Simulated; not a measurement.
# Ti3N2O: what a guessed cell relaxes into, part 2 of 2

The task: take a trial cell of Ti3N2O to zero force and stress.

DFT PBE, scalar-relativistic, plane waves, PAW. The steps go on from the part before.

### Step 4. Final relaxation

The end of the coarse run is made exact in the group found at a tolerance of 0.06 Å and reduced to its primitive cell.

input.yaml reads:

```yaml
crystal:
  lattice:
    - [2.8857581927, 0.0, 0.0]
    - [-1.4428790963, 2.499139904, 0.0]
    - [0.0, 0.0, 8.2001171246]
  atoms:
    - { symbol: Ti, position: [0.6666666667, 0.3333333333, 0.8260478924], spin: 0.33 }
    - { symbol: Ti, position: [0.6666666667, 0.3333333333, 0.1739521076], spin: 0.33 }
    - { symbol: Ti, position: [0.6666666667, 0.3333333333, 0.5], spin: 0.33 }
    - { symbol: "N", position: [0.0, 0.0, 0.3313894376] }
    - { symbol: "N", position: [0.0, 0.0, 0.6686105624] }
    - { symbol: O, position: [0.0, 0.0, 0.0] }
basis:
  ecutwfc: 420
kpoints:
  mp_grid: { grid: [12, 12, 6] }
hamiltonian:
  xc: pbe
scf:
  occupations: { method: gaussian, width: 0.1 }
output:
  forces: true
  stress: true
  eigenvalues: true
  populations: true
  write_density: true
  write_potential: true
  elf: true
  volumetric_format: npy
magnetization:
  spin_polarized: true
relax:
  adjacent_minimum: "off"
  f_tol: 0.01
  max_steps: 80
  cell: { stress_tol: 0.05 }
```

Command:

```console
> dft run input.yaml --threads 1 --pin off --max-ram 2560MiB --backend cpu --events-out ev --progress --plain --runs-dir out
```

Log:

```text
Warning: RAYON_NUM_THREADS=1 ignored (pool sized by the plan → 1); use --threads N
Engine: dft, x86_64-unknown-linux-gnu
Pseudopotentials: kind: paw
Pseudopotential: Ti, paw, valence charge 12, recommended cutoff 420 eV (normal), Ti.paw
Pseudopotential: N, paw, valence charge 5, recommended cutoff 420 eV (normal), N.paw
Pseudopotential: O, paw, valence charge 6, recommended cutoff 420 eV (normal), O.paw
Functional definition: PBE
  parameter kappa = 0.804
  parameter beta = 0.06672455060314922
  exchange = pbe_x(kappa = kappa, mu = beta*pi^2/3)
  correlation = pbe_c(beta = beta)
Crystal: 6 atoms, lattice volume = 59.139 Å³
Basis set: ecut = 420 eV, 1143 PW (Γ), exchange–correlation on 40×40×120 points (8 copies of the dense FFT grid, shifted against one another)
Bands: 33, of which v1, the nominal top of the filled ones, is band 26 counted from 1 (25 counted from 0)
Symmetry: 12 space group operations
Space group: P-6m2 (ITA 187), of the structure as read, at distance tolerance 3.9e-5 Å
Magnetic group: BNS 187.209 (UNI 1439), of the structure as read, at distance tolerance 3.9e-5 Å
k-points: 76 of 864 (time reversal used)
Non-local potential: Ti, projectors of the file, l = 0: 3, l = 1: 2, l = 2: 3, l = 3: 1
Non-local potential: N, projectors of the file, l = 0: 2, l = 1: 2, l = 2: 1
Non-local potential: O, projectors of the file, l = 0: 2, l = 1: 2, l = 2: 1
PAW form: soft (Blöchl's): semilocal exchange-correlation on the pseudo side does not see the compensation charge
PAW one-centre angular grid: Ti, 590 points (default); XC on 64 Gauss nodes
PAW one-centre angular grid: N, 110 points (default); XC on 64 Gauss nodes
PAW one-centre angular grid: O, 110 points (default); XC on 64 Gauss nodes
Initial density: superposition of atomic densities (chi_scale 0.1, normalization cell, long waves kept (reshape's long-wave potential 0.90 eV rms))
Starting moments: Σ|m| = 0.99 μB on 3 of 6 sites
Initial wavefunctions: pseudopotential atomic-orbital guess
Functional: x = pbe(κ = 0.804, μ = 0.2195149727645171), c = pbe(β = 0.06672455060314922)
SCF iter   1: F=—  HF=-8847.073224 eV  |F-HF|=—  |Δ(HF+E_count)|=         —  Δρ=7.40e-2 (↑7.28e-2 ↓7.40e-2)  dr2=4.78e1  dr2_m=3.16e-2  M=0.665 μB ∫|m|=0.762 μB  β_m=0.30  ethr=3.10e-3  ⟨swp⟩=5.1  Hψ=20217  notcnv=0
Mixer restart at iter 1: flushing history
preconditioner: auto → Kerker (q_TF=auto, 2.670 Å⁻¹)  [metal: Δε(μ)=0.001 eV  Ē_g=9.440 eV  σ=0.100 eV  W_gap=0.00  n_scr=24 (ndim 8)  ℏωp=25.6 eV  f_vac=0.000  D(μ)=3.74/eV (n_scr^D=38)]
spin=Collinear: Kerker preconditioning applied to the charge; magnetization (m = ρ↑ − ρ↓) channel mixes plain (no charge-response kernel on spin).
SCF iter   2: F=—  HF=-8844.663458 eV  |F-HF|=—  |Δ(HF+E_count)|=    2.41e0  Δρ=3.59e-2 (↑3.35e-2 ↓3.59e-2)  dr2=2.27e1  dr2_m=1.61e-2  M=0.710 μB ∫|m|=0.796 μB  β_m=0.44  ethr=3.10e-3  ⟨swp⟩=2.4  Hψ=9215  notcnv=0  defer=267
SCF iter   3: F=—  HF=-8843.125531 eV  |F-HF|=—  |Δ(HF+E_count)|=    1.54e0  Δρ=1.90e-2 (↑1.87e-2 ↓1.90e-2)  dr2=6.93e0  dr2_m=2.51e-3  M=0.825 μB ∫|m|=0.884 μB  β_m=0.52  ethr=3.10e-3  ⟨swp⟩=3.0  Hψ=8695  notcnv=0  defer=223
SCF iter   4: F=—  HF=-8842.193391 eV  |F-HF|=—  |Δ(HF+E_count)|=   9.32e-1  Δρ=1.55e-2 (↑1.55e-2 ↓1.47e-2)  dr2=9.70e-1  dr2_m=1.46e-3  M=0.890 μB ∫|m|=0.936 μB  β_m=0.61  ethr=3.10e-3  ⟨swp⟩=2.8  Hψ=8138  notcnv=0  defer=231
SCF iter   5: F=—  HF=-8842.620374 eV  |F-HF|=—  |Δ(HF+E_count)|=   4.27e-1  Δρ=8.64e-3 (↑8.48e-3 ↓8.64e-3)  dr2=3.17e-1  dr2_m=6.90e-4  M=0.912 μB ∫|m|=0.964 μB  β_m=0.69  ethr=1.87e-3  ⟨swp⟩=2.5  Hψ=9123  notcnv=0  defer=232
SCF iter   6: F=—  HF=-8842.586052 eV  |F-HF|=—  |Δ(HF+E_count)|=   3.43e-2  Δρ=3.86e-3 (↑3.86e-3 ↓3.58e-3)  dr2=8.66e-2  dr2_m=5.90e-4  M=0.957 μB ∫|m|=1.009 μB  β_m=0.85  ethr=6.09e-4  ⟨swp⟩=2.7  Hψ=7541  notcnv=0  defer=220
SCF iter   7: F=—  HF=-8842.581043 eV  |F-HF|=—  |Δ(HF+E_count)|=         —  Δρ=4.13e-3 (↑4.13e-3 ↓3.20e-3)  dr2=2.71e-2  dr2_m=5.25e-3  M=1.177 μB ∫|m|=1.228 μB  β_m=0.85  ethr=1.67e-4  ⟨swp⟩=2.2  Hψ=8013  notcnv=0  defer=221
Mixer restart at iter 7: flushing history
SCF iter   8: F=—  HF=-8842.588048 eV  |F-HF|=—  |Δ(HF+E_count)|=   7.01e-3  Δρ=3.09e-3 (↑3.09e-3 ↓2.74e-3)  dr2=7.46e-3  dr2_m=4.21e-3  M=1.300 μB ∫|m|=1.358 μB  β_m=0.80  ethr=5.21e-5  ⟨swp⟩=2.0  Hψ=7178  notcnv=0  defer=224
SCF iter   9: F=—  HF=-8842.594597 eV  |F-HF|=—  |Δ(HF+E_count)|=   6.55e-3  Δρ=2.76e-3 (↑2.36e-3 ↓2.76e-3)  dr2=1.31e-3  dr2_m=3.37e-3  M=1.445 μB ∫|m|=1.517 μB  β_m=0.96  ethr=1.43e-5  ⟨swp⟩=2.3  Hψ=8809  notcnv=0  defer=222
SCF iter  10: F=—  HF=-8842.599116 eV  |F-HF|=—  |Δ(HF+E_count)|=   4.52e-3  Δρ=1.83e-3 (↑1.83e-3 ↓1.57e-3)  dr2=7.23e-4  dr2_m=1.43e-3  M=1.539 μB ∫|m|=1.624 μB  β_m=0.98  ethr=2.52e-6  ⟨swp⟩=2.1  Hψ=8460  notcnv=0  defer=222
SCF iter  11: F=—  HF=-8842.600559 eV  |F-HF|=—  |Δ(HF+E_count)|=   1.44e-3  Δρ=9.73e-4 (↑6.77e-4 ↓9.73e-4)  dr2=1.38e-3  dr2_m=1.67e-4  M=1.596 μB ∫|m|=1.693 μB  β_m=0.99  ethr=1.39e-6  ⟨swp⟩=2.1  Hψ=8842  notcnv=0  defer=223
SCF iter  12: F=—  HF=-8842.600487 eV  |F-HF|=—  |Δ(HF+E_count)|=   7.19e-5  Δρ=7.92e-4 (↑4.21e-4 ↓7.92e-4)  dr2=4.25e-4  dr2_m=1.85e-4  M=1.641 μB ∫|m|=1.751 μB  β_m=1.00  ethr=1.39e-6  ⟨swp⟩=2.2  Hψ=8827  notcnv=0  defer=223
SCF iter  13: F=—  HF=-8842.600708 eV  |F-HF|=—  |Δ(HF+E_count)|=   2.22e-4  Δρ=2.72e-4 (↑2.32e-4 ↓2.72e-4)  dr2=1.47e-5  dr2_m=3.31e-5  M=1.626 μB ∫|m|=1.734 μB  β_m=1.00  ethr=8.17e-7  ⟨swp⟩=2.0  Hψ=7098  notcnv=0  defer=222
SCF iter  14: F=—  HF=-8842.600779 eV  |F-HF|=—  |Δ(HF+E_count)|=   7.11e-5  Δρ=1.85e-4 (↑1.85e-4 ↓1.82e-4)  dr2=5.70e-6  dr2_m=1.65e-5  M=1.610 μB ∫|m|=1.715 μB  β_m=0.82  ethr=2.82e-8  ⟨swp⟩=3.0  Hψ=9360  notcnv=0  defer=222
SCF iter  15: F=—  HF=-8842.600787 eV  |F-HF|=—  |Δ(HF+E_count)|=   8.12e-6  Δρ=7.43e-5 (↑7.43e-5 ↓7.13e-5)  dr2=1.11e-6  dr2_m=2.78e-6  M=1.613 μB ∫|m|=1.719 μB  β_m=0.82  ethr=1.10e-8  ⟨swp⟩=2.0  Hψ=8224  notcnv=0  defer=222
SCF iter  16: F=—  HF=-8842.600789 eV  |F-HF|=—  |Δ(HF+E_count)|=   1.24e-6  Δρ=2.39e-5 (↑1.71e-5 ↓2.39e-5)  dr2=3.72e-7  dr2_m=2.04e-7  M=1.616 μB ∫|m|=1.723 μB  β_m=0.91  ethr=2.14e-9  ⟨swp⟩=2.7  Hψ=9015  notcnv=0  defer=222
SCF iter  17: F=—  HF=-8842.600789 eV  |F-HF|=—  |Δ(HF+E_count)|=   3.94e-7  Δρ=6.53e-6 (↑4.32e-6 ↓6.53e-6)  dr2=7.56e-8  dr2_m=1.20e-8  M=1.615 μB ∫|m|=1.722 μB  β_m=0.96  ethr=7.15e-10  ⟨swp⟩=2.0  Hψ=7615  notcnv=0  defer=222
SCF iter  18: F=—  HF=-8842.600789 eV  |F-HF|=—  |Δ(HF+E_count)|=   2.01e-8  Δρ=5.89e-7 (↑4.82e-7 ↓5.89e-7)  dr2=2.58e-9  dr2_m=1.73e-11  M=1.615 μB ∫|m|=1.721 μB  β_m=0.95  ethr=1.45e-10  ⟨swp⟩=2.0  Hψ=7165  notcnv=0  defer=222
iter 19 did not close the SCF: its close was put off until two iterations running show no level that it waits for move by more than its bar (scf_convergence_deferred on its scf_iter line)
SCF iter  19: F=-8842.600789 eV  HF=-8842.600789 eV  |F-HF|=6.58e-10  |Δ(HF+E_count)|=  2.18e-11  Δρ=3.46e-7 (↑2.67e-7 ↓3.46e-7)  dr2=7.20e-10  dr2_m=1.16e-11  M=1.615 μB ∫|m|=1.721 μB  β_m=0.90  ethr=4.96e-12  ⟨swp⟩=11.3  Hψ=28961  notcnv=0
iter 20 did not close the SCF: its close was put off until two iterations running show no level that it waits for move by more than its bar (scf_convergence_deferred on its scf_iter line)
SCF iter  20: F=-8842.600789 eV  HF=-8842.600789 eV  |F-HF|=1.02e-10  |Δ(HF+E_count)|=  7.28e-12  Δρ=1.60e-7 (↑1.60e-7 ↓1.60e-7)  dr2=1.07e-10  dr2_m=9.55e-13  M=1.615 μB ∫|m|=1.721 μB  β_m=0.75  ethr=1.38e-12  ⟨swp⟩=4.0  Hψ=21418  notcnv=0
SCF iter  21: F=-8842.600789 eV  HF=-8842.600789 eV  |F-HF|=2.18e-11  |Δ(HF+E_count)|=  1.09e-11  Δρ=7.21e-8 (↑3.22e-8 ↓7.21e-8)  dr2=2.36e-11  dr2_m=4.50e-13  M=1.615 μB ∫|m|=1.721 μB  ethr=1.00e-12  ⟨swp⟩=3.9  Hψ=17978  notcnv=0
SCF 1 converged in 21 iterations: F = -8842.600789 eV  dr2 = 2.36e-11
relax step   1: F+E_penalty+E_count = -8842.60078911 eV  Δ(F+E_penalty+E_count) = +0.000e0 eV  max|allowed force component| = 2.310e-2 eV/Å  Δτ_max = 0.0000 Å  P = +0.186 GPa  Ω = 59.139 Å³  (21 SCF iters, accepted)
[... 16 lines left out ...]
relax step   2: F+E_penalty+E_count = -8842.60082423 eV  Δ(F+E_penalty+E_count) = -3.511e-5 eV  max|allowed force component| = 3.891e-3 eV/Å  Δτ_max = 0.0007 Å  P = +0.086 GPa  Ω = 59.143 Å³  energy of the carried Pulay correction = -1.562e-5 eV  (8 SCF iters, dr2 threshold 6.00e-7 eV, accepted)
[... 12 lines left out ...]
relax step   3: F+E_penalty+E_count = -8842.60081728 eV  Δ(F+E_penalty+E_count) = +6.949e-6 eV  max|allowed force component| = 2.108e-3 eV/Å  Δτ_max = 0.0001 Å  P = -0.002 GPa  Ω = 59.172 Å³  energy of the carried Pulay correction = -1.069e-4 eV  (7 SCF iters, dr2 threshold 2.10e-7 eV, accepted)
[... 12 lines left out ...]
relax step   4: F+E_penalty+E_count = -8842.60087457 eV  Δ(F+E_penalty+E_count) = -5.730e-5 eV  max|allowed force component| = 2.091e-3 eV/Å  Δτ_max = 0.0000 Å  P = +0.000 GPa  Ω = 59.172 Å³  stress off target by 6.82e-3 GPa  SCF on the basis re-selected at this cell (its energy is not comparable with the rows above)  (8 SCF iters)
basis re-selected at this cell: Δ(F+E_penalty+E_count) = -5.730e-5 eV, ΔP = +0.003 GPa vs the last step (what re-selecting the basis moved, of the pressure what is left beyond the Pulay correction that the steps carried, after the strain that the cell walked since its last selection, with what the two solves' SCF thresholds leave and, on support functions, any second-order correction that the steps lacked; it is no measure of the basis error at this ecutwfc). This SCF's stress stands 6.82e-3 GPa from its target on what of the cell is left free (relax.cell.stress_tol is 5.00e-2 GPa) and its largest allowed force component is 2.09e-3 eV/Å (relax.f_tol is 1.00e-2 eV/Å): within both
an SCF from ferrimagnetic starting moments (-0.37, 0.37, 0.50, 0.00, 0.00, 0.00 Bohr magnetons, atom by atom) was not made, so that it is not known whether that order lies lower: the deck asks for what bars it, or types moments that do (magnetization.spin_polarized, in the input reference, names some of the keys), or the run goes by scf.lower_state_search: light, the default, which as a rule tries one only behind a close that has lost an order of both signs, or on which an open d or half-filled 4f shell of a PAW file has lost a moment that was set nearer to Hund's than to what is left; or, under a Hubbard U, one that names an f shell that the input leaves bare beside given moments, or a larger moment for a shell of low spin that is given one. standard, with a start from the atoms, tries one behind each close (in a relaxation, ahead of its steps or at their end). To set out from that order, type those moments (crystal.atoms[].spin; where shells were raised to Hund's moment, beside crystal.symmetry.detect: false) under scf.lower_state_search: light. The bands of the close that named these starting moments, or of the one ahead of a search that led to it (under cold or Methfessel-Paxton smearing those of the Gaussian ahead of it) read a cost of +16.18 meV for the turn to them, carried on from a small turn (+16.18 by the pairs of d shells alone)
SCF converged after 8 iterations
Magnetization: 1.6219 μB (26.8110 up, 25.1890 down)
Absolute magnetization: 1.7289 μB (∫|ρ↑−ρ↓|, with the PAW one-centre terms)
Spin contamination: 0.0079 ħ² per cell (⟨S²⟩ above its minimum at these occupations)
Per-site moments (μB) at R_I (Å): [(0.274963647294644, 0.8696995591884457), (0.2749636472946442, 0.8696995591884454), (0.38257534950419586, 0.8934848462398992), (-0.018157437393765886, 0.8696995591884454), (-0.018157437393765897, 0.8696995591884457), (-0.004107800739762425, 0.9047929043873414)]
Free energy (F): -8842.600875 eV
Harris-Foulkes:  -8842.600875 eV  (|F-HF|=1.82e-12)
Internal energy: -8842.585515 eV  (E = F + TS)
E sigma→0 (E₀):  -8842.593195 eV
Entropy (-TS):   -0.015360 eV (-2.560 meV/atom)
Fermi energy:    15.835155 eV
--- Per-component energies (eV) ---
  E_band       = -305.775064
  E_kinetic    = 1263.661649
  E_local      = -2582.288414  (includes V_loc(G=0)·N_el)
  E_nonlocal   = 159.606513
  E_hartree    = 1029.409072
  E_xc         = -491.931354
  E_vxc        = -620.534626  (∫ρ·V_xc dr)
  E_paw        = -3554.475042  (= ΣΔE_a)
  E_vpaw       = -585.041341  (= ΣTr[D̂ρ^β])
  E_aug_tail   = 0.003016  (compensation charges beyond the density's cutoff)
  E_ewald      = -4666.570956
  E_smearing   = -0.015360  (= −TS)
  E_closure    = 0.000000  (closes the sum)
  Σ components = -8842.600875   (vs F -8842.600875, Δ=0.00e0)
--- Forces (eV/Å), atoms counted from 1 ---
  atom   1  Ti    -0.00000000     0.00000000    -0.00209135
  atom   2  Ti    -0.00000000     0.00000000     0.00209135
  atom   3  Ti    -0.00000000     0.00000000     0.00000000
  atom   4  N     -0.00000000     0.00000000    -0.00023501
  atom   5  N     -0.00000000     0.00000000     0.00023501
  atom   6  O      0.00000000     0.00000000     0.00000000
  max |Σ_I F_I| component: 8.70e-16 eV/Å
--- Stress (GPa, compression-positive) ---
       -0.002808       0.000000       0.000000
        0.000000      -0.002808       0.000000
        0.000000       0.000000       0.006818
  P = ⅓ Tr σ = 0.0004 GPa (0.004 kbar)
--- Band table (eV; the first three rows and the last of 152) ---
  k-point 0 ↑: bands = ["-41.4779", "-41.4397", "-41.2756", "-17.9231", "-17.8782", "-17.4844", "-17.4844", "-17.4563", "-17.4563", "-17.3267", "-17.3267", "-17.2383", "-4.6096", "0.2231", "1.0781", "8.6022", "9.4360", "11.0769", "11.0769", "12.8372", "12.8372", "13.1812", "13.1812", "13.3645", "13.6650", "16.3550", "16.3550", "16.4786", "16.4786", "17.2680", "17.8677", "18.1918", "18.1918"]
[... 3 lines left out ...]
--- Relaxed structure (3 steps of the walk, 3 accepted, 1 SCFs on fresh bases) ---
  F+E_penalty+E_count = -8842.60087457 eV   max|allowed force component| = 2.091e-3 eV/Å   (the final SCF, on the basis selected at the relaxed cell)
  cell:  # Å, volume = 59.1717 Å³
    - [2.885172844557721, -2.8861703442089443e-11, 0.0]
    - [-1.4425864222538656, 2.4986329777104284, 0.0]
    - [0.0, 0.0, 8.208044293519144]
  atoms:
    - { symbol: Ti, position: [0.6666666666666666, 0.3333333333333333, 0.8261419960099948] }
    - { symbol: Ti, position: [0.6666666666666666, 0.3333333333333333, 0.17385800399000517] }
    - { symbol: Ti, position: [0.6666666666666666, 0.3333333333333333, 0.49999999999999994] }
    - { symbol: N, position: [-2.775557561562891e-17, 1.1131424864508844e-34, 0.33132056140052907] }
    - { symbol: N, position: [-2.775557561562891e-17, 3.4250538006699747e-35, 0.6686794385994709] }
    - { symbol: O, position: [-2.775557561562891e-17, -1.9694059390846634e-34, -8.263618037486198e-22] }
--- Löwdin populations: 6 sites ---
  site symbol       q [e]    m [muB]
     0     Ti     11.1914     0.4782
     1     Ti     11.1914     0.4782
     2     Ti     11.1874     0.6505
     3      N      5.7400    -0.0208
     4      N      5.7400    -0.0208
     5      O      6.7110    -0.0089
  spilling = 0.004592 (of n_electrons = 52.000000)
```

It took 3.2 min on 1 thread of Intel Xeon at 2.70GHz, shared host; peak memory 0.54 GiB.

The steps of the relaxation:

| step | energy from step 1 (eV/cell) | largest force component (eV/Å) | pressure (GPa) | volume (Å³) |
| --- | --- | --- | --- | --- |
| 1 | 0.0000 | 0.0231 | 0.19 | 59.14 |
| 2 | 0.0000 | 0.0039 | 0.09 | 59.14 |
| 3 | 0.0000 | 0.0021 | 0.00 | 59.17 |
| 4 | -0.0001 | 0.0021 | 0.00 | 59.17 |

Step 1 is the start. Step 4 repeats the geometry before it on a plane-wave basis chosen anew for that cell, so its energy need not be comparable with the rows above.

|  | before | after | change |
| --- | --- | --- | --- |
| a (Å) | 2.886 | 2.885 | 0.0 % |
| b (Å) | 2.886 | 2.885 | 0.0 % |
| c (Å) | 8.200 | 8.208 | +0.1 % |
| volume (Å³/atom) | 9.86 | 9.86 | +0.1 % |
| shortest distance (Å) | 2.108 | 2.108 | 0.0 % |
| space group (0.01 Å) | P-6m2 | P-6m2 | same |

The run keeps the 12 symmetry operations of the start, so it could not have lowered the symmetry.

Per atom:

```csv
atom,moment in the atom's sphere (μB),Löwdin electrons
Ti1,0.27,11.19
Ti2,0.27,11.19
Ti3,0.38,11.19
N4,-0.02,5.74
N5,-0.02,5.74
O6,0.00,6.71
```

The Löwdin counts miss 0.24 of the 52 electrons, which the atomic orbitals do not span, so they are no charges.

Density in a lattice plane of the grid's cell (edges 2.89 and 8.21 Å, at 0.000 of the third edge), which holds N and O.

Values in e/Å³, 12 rows by 6 columns:
```
1.46 0.75 0.26 0.21 0.26 0.75
0.22 0.22 0.43 0.88 0.43 0.22
1.37 0.82 0.35 0.28 0.35 0.82
3.52 2.38 0.46 0.19 0.46 2.38
1.21 0.73 0.31 0.25 0.31 0.73
0.23 0.23 0.42 0.85 0.42 0.23
1.21 0.73 0.31 0.25 0.31 0.73
3.52 2.38 0.46 0.19 0.46 2.38
1.37 0.82 0.35 0.28 0.35 0.82
0.22 0.22 0.43 0.88 0.43 0.22
1.46 0.75 0.26 0.21 0.26 0.75
7.63 3.40 0.40 0.14 0.40 3.40
```
Columns run along the first of these edges and rows up along the second, over one cell in 6 and 12 even steps from the bottom left corner. Atoms in the plane (fractional): N at (1.00, 0.33), N at (1.00, 0.67), O at (1.00, 1.00).

ELF in the same plane.

Ten even steps from ' ' (0.06) to '@' (0.81):
```
%%@@%%::  ::%%@@
%%**::      ::**
..    ::==::    
==--....--::..--
@@@@++      ++@@
--%%@@--  --@@%%
..##@@==..==@@##
@@@@##..  ..##@@
**++..  ..  ..++
....  ::==::  ..
**++..  ..  ..++
@@@@##..  ..##@@
..##@@==..==@@##
--%%@@--  --@@%%
@@@@++      ++@@
==--....--::..--
..    ::==::    
%%**::      ::**
%%@@%%::  ::%%@@
::%%@@--  --@@%%
```
Columns run along the first of these edges and rows up along the second, over one cell in 8 and 20 even steps from the bottom left corner. Atoms in the plane (fractional): N at (1.00, 0.33), N at (1.00, 0.67), O at (1.00, 1.00).

Both are smooth fields of the valence electrons: close to the nuclei they are not physical.

Spin density (up less down) in a lattice plane of the grid's cell (edges 2.89 and 8.21 Å, at 0.000 of the third edge), which holds N and O.

Ten even steps from ' ' (-0.02 e/Å³) to '@' (0.11 e/Å³):
```
  ....::::::....
....::------::..
..::--++##++--::
..::--++**++--..
....::::--::::..
..  ....::....  
    ..........  
....::::::::::..
..::--++++++--::
..::==%%@@%%==::
..::--++++++--::
....::::::::::..
    ..........  
..  ....::....  
....::::--::::..
..::--++**++--..
..::--++##++--::
....::------::..
  ....::::::....
  ..............
```
Columns run along the first of these edges and rows up along the second, over one cell in 8 and 20 even steps from the bottom left corner. Atoms in the plane (fractional): N at (1.00, 0.33), N at (1.00, 0.67), O at (1.00, 1.00).

Maxima of ELF outside the ion cores: 0.84 in the shell around N, 0.7 Å from N; 0.83 in the shell around O, 0.7 Å from O; 0.63 between the atoms, 1.7 Å from Ti.

### Step 5. Summary of results

The summary covers parts 1 to 2. Changes of volume or cell count from the first structure of part 1.

| quantity | value |
| --- | --- |
| symmetry at the end (tolerance 0.05 Å) | space group P-6m2 (No. 187) |
| conventional cell | a = 2.885 Å, b = 2.885 Å, c = 8.208 Å, α = 90.00°, β = 90.00°, γ = 120.00° |
| volume | 9.86 Å³/atom |
| energy over the elements (uncorrected; H, N, O, F and Cl as molecules) | -1.77 eV/atom |
| gap on the mesh | none (metal) |
| total moment | 1.62 μB/cell |

The space group P-6m2 (No. 187) is kept, and the volume per atom shrinks by 18.3 % from the first guess. A negative formation energy is needed for stability but isn't enough; other structures and compounds were not set against it here. No finished test with a distortion of lower symmetry is shown, so the end may be a saddle point. Other magnetic orders were not searched.
